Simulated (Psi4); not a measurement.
# UB3LYP/def2-SVP run of SiCNCl2 (SMILES N#C[Si](Cl)Cl)

What is the vertical doublet–quartet gap of SiCNCl2 at UB3LYP/def2-SVP? 

The calculation is run with Psi4 1.11.

4 further runs of the same task are left out: 3 that didn't finish, 1 set aside as unsound or not needed. Runs told in other sessions of the task aren't counted.

### 1 Starting point

SiCNCl2 has 5 atoms, charge 0, and is taken as a doublet. SMILES: `N#C[Si](Cl)Cl`. The coordinates come from a PBE0-D4/def2-TZVP relaxation.

Bond lengths: N1–C2 1.153 Å, C2–Si3 1.837 Å, Si3–Cl4 2.030 Å, Si3–Cl5 2.030 Å. Angles: N1–C2–Si3 173.8°, C2–Si3–Cl4 108.0°, C2–Si3–Cl5 108.0°, Cl4–Si3–Cl5 112.0°.

### 2 Energy and forces at UB3LYP/def2-SVP

The input, ccl2nsi.xyz:

```xyz
5
CCl2NSi
N      1.201600    -1.321300     1.493500
C      0.679800    -0.711000     0.665600
Si    -0.019800     0.182100    -0.779800
Cl    -1.952900    -0.397300    -0.997900
Cl     0.141100     2.173800    -0.422800
```

The input, run.py:

```python
import numpy as np
from ase.calculators.psi4 import Psi4
from ase.io import read

atoms = read('ccl2nsi.xyz')
calc = Psi4(atoms=atoms, method='b3lyp', basis='def2-SVP', memory='2200MB', num_threads=1, charge=0, multiplicity=2, label='psi4-calc', reference='uks')
calc.psi4.set_options({'puream': True, 'e_convergence': 1e-09, 'd_convergence': 1e-08, 'scf_type': 'pk', 'dft_radial_points': 99, 'dft_spherical_points': 590, 'maxiter': 100})
atoms.calc = calc

forces = atoms.get_forces()
print(f'energy: {atoms.get_potential_energy():.6f} eV')
print('forces / eV A^-1')
print(np.round(forces, 5))
```

Started as:

```sh
python run.py
```

psi4-calc.dat:

```text
[...]
  Running in c1 symmetry.
[...]
  Nuclear repulsion =  295.386725315522369
[...]
  Multiplicity = 2
[...]
  Nalpha       = 31
  Nbeta        = 30
[...]
    Number of basis functions: 82
[...]
   @UKS iter   1: -1302.16500589045791   -1.37405e-01   7.12854e-03 DIIS/ADIIS
[...]
   @UKS iter  15: -1302.37690475980548   -8.18545e-12   8.99015e-09 DIIS
[...]
   @S^2 Observed:                7.519660228E-01
[...]
    Orbital Energies [Eh]
    ---------------------
    Alpha Occupied:
       1A   -101.536889     2A   -101.536825     3A    -66.228486
       4A    -14.358939     5A    -10.230741     6A     -9.493058
       7A     -9.493022     8A     -7.259892     9A     -7.259888
      10A     -7.253516    11A     -7.253509    12A     -7.252718
      13A     -7.252716    14A     -5.392192    15A     -3.755258
      16A     -3.754136    17A     -3.752576    18A     -0.921598
      19A     -0.880948    20A     -0.856431    21A     -0.611710
      22A     -0.485753    23A     -0.449480    24A     -0.408348
      25A     -0.389817    26A     -0.380618    27A     -0.377487
      28A     -0.361593    29A     -0.361176    30A     -0.350622
      31A     -0.258355
[...]
  @UKS Final Energy: -1302.37690475980548
   => Energetics <=
    Nuclear Repulsion Energy =            295.3867253155223693
    One-Electron Energy =               -2384.0722136260092157
    Two-Electron Energy =                 858.6405995554027868
    DFT Exchange-Correlation Energy =     -72.3320160047213534
    Empirical Dispersion Energy =           0.0000000000000000
    VV10 Nonlocal Energy =                  0.0000000000000000
    Total Energy =                      -1302.3769047598054840
  UHF NO Occupations:
  HONO-2 :   29  A 1.9998592
  HONO-1 :   30  A 1.9993057
[...]
 Multipole Moments:
 ------------------------------------------------------------------------------------
     Multipole            Electronic (a.u.)      Nuclear  (a.u.)        Total (a.u.)
 ------------------------------------------------------------------------------------
 L = 1.  Multiply by 2.5417464519 to convert [e a0] to [Debye]
 Dipole X            :         -1.3758468            1.0854580           -0.2903888
 Dipole Y            :          1.4537167           -1.0308961            0.4228206
 Dipole Z            :         -1.4891883            0.6563652           -0.8328231
 Magnitude           :                                                    0.9781090
[...]
  -Total Gradient:
     Atom            X                  Y                   Z
    ------   -----------------  -----------------  -----------------
       1       -0.010594791848     0.012461006855    -0.017130336954
       2        0.007814182162    -0.009052959115     0.012025089794
       3       -0.008820473416     0.005902346905     0.005695129457
       4        0.012865278029     0.004025531630     0.001645970395
       5       -0.001272895497    -0.013328817515    -0.002235978230
[...]
```

Standard output:

```text
energy: -35439.480705 eV
forces / eV A^-1
[[ 0.54481 -0.64077  0.88088]
 [-0.40182  0.46552 -0.61835]
 [ 0.45357 -0.30351 -0.29286]
 [-0.66156 -0.207   -0.08464]
 [ 0.06545  0.6854   0.11498]]
```

It took 14 s on 1 thread of Intel Xeon 6975P-C (Granite Rapids), shared host; peak memory 0.78 GiB.

### 3 The quartet

The input, job.dat:

```
memory 2200 MB

molecule molecule1 {
  0 4
  N      1.201600    -1.321300     1.493500
  C      0.679800    -0.711000     0.665600
  Si    -0.019800     0.182100    -0.779800
  Cl    -1.952900    -0.397300    -0.997900
  Cl     0.141100     2.173800    -0.422800
  symmetry c1
  no_reorient
  no_com
}

set {
  basis def2-SVP
  reference uks
  puream true
  e_convergence 1e-09
  d_convergence 1e-08
  scf_type pk
  dft_radial_points 99
  dft_spherical_points 590
  maxiter 100
}

E = gradient("b3lyp")
```

Started as:

```sh
psi4 -i job.dat -o job.out -n 1
```

job.out:

```text
[...]
  Running in c1 symmetry.
[...]
  Nuclear repulsion =  295.386725315522369
[...]
  Multiplicity = 4
[...]
  Nalpha       = 32
  Nbeta        = 29
[...]
    Number of basis functions: 82
[...]
   @UKS iter   1: -1301.54451202350788    4.83089e-01   1.07218e-02 DIIS/ADIIS
[...]
   @UKS iter  16: -1302.15686438076864   -6.59384e-12   9.03680e-09 DIIS
[...]
   @S^2 Observed:                3.755622090E+00
[...]
    Orbital Energies [Eh]
    ---------------------
    Alpha Occupied:
       1A   -101.527914     2A   -101.527850     3A    -66.213149
       4A    -14.382593     5A    -10.263586     6A     -9.484271
       7A     -9.484235     8A     -7.250841     9A     -7.250838
      10A     -7.244905    11A     -7.244893    12A     -7.244353
      13A     -7.244346    14A     -5.375469    15A     -3.739105
      16A     -3.737236    17A     -3.735930    18A     -0.992616
      19A     -0.873568    20A     -0.849123    21A     -0.614951
      22A     -0.486722    23A     -0.473620    24A     -0.433584
      25A     -0.424586    26A     -0.417991    27A     -0.386343
      28A     -0.364892    29A     -0.359604    30A     -0.347402
      31A     -0.251706    32A     -0.151853
[...]
  @UKS Final Energy: -1302.15686438076864
   => Energetics <=
    Nuclear Repulsion Energy =            295.3867253155223693
    One-Electron Energy =               -2383.9861917661501138
    Two-Electron Energy =                 858.8061331170788435
    DFT Exchange-Correlation Energy =     -72.3635310472194391
    Empirical Dispersion Energy =           0.0000000000000000
    VV10 Nonlocal Energy =                  0.0000000000000000
    Total Energy =                      -1302.1568643807684111
  UHF NO Occupations:
  HONO-2 :   30  A 1.0000000
  HONO-1 :   31  A 1.0000000
[...]
 Multipole Moments:
 ------------------------------------------------------------------------------------
     Multipole            Electronic (a.u.)      Nuclear  (a.u.)        Total (a.u.)
 ------------------------------------------------------------------------------------
 L = 1.  Multiply by 2.5417464519 to convert [e a0] to [Debye]
 Dipole X            :         34.9855825          -35.1258513           -0.1402688
 Dipole Y            :        -36.1218396           36.3485041            0.2266645
 Dipole Z            :         38.4656227          -38.9680424           -0.5024197
 Magnitude           :                                                    0.5687510
[...]
  -Total Gradient:
     Atom            X                  Y                   Z
    ------   -----------------  -----------------  -----------------
       1       -0.128275250579     0.150768990939    -0.206808190229
       2        0.130102770199    -0.155165629983     0.219786561344
       3       -0.029313910093     0.027484068499    -0.016157729508
       4        0.023839989147     0.000856958416     0.004364023283
       5        0.003637805356    -0.023937324614    -0.001184823387
[...]
```

Run time: 14 s. Hardware: 1 thread of Intel Xeon 6975P-C (Granite Rapids), shared host; peak memory 0.77 GiB.

### 4 Outcome

At UB3LYP/def2-SVP:

| quantity | value |
| --- | --- |
| doublet: total energy | -1302.37690 Eh |
| doublet: dipole moment | 2.49 D |
| doublet: HOMO energy (highest over α and β) | -7.03 eV |
| doublet: LUMO energy (lowest over α and β) | -4.10 eV |
| doublet: ⟨S²⟩ | 0.752 |
| doublet: largest force on an atom | 1.218 eV/Å |
| quartet: total energy | -1302.15686 Eh |
| quartet: dipole moment | 1.45 D |
| quartet: HOMO energy (highest over α and β) | -4.13 eV |
| quartet: ⟨S²⟩ | 3.756 |
| quartet: largest force on an atom | 15.367 eV/Å |
| vertical energy of the quartet above the doublet | 5.988 eV |

At this shape the quartet lies 5.99 eV (138 kcal/mol) above the doublet. The largest force (doublet) is 1.22 eV/Å: the shape isn't a stationary point for this species at this level.
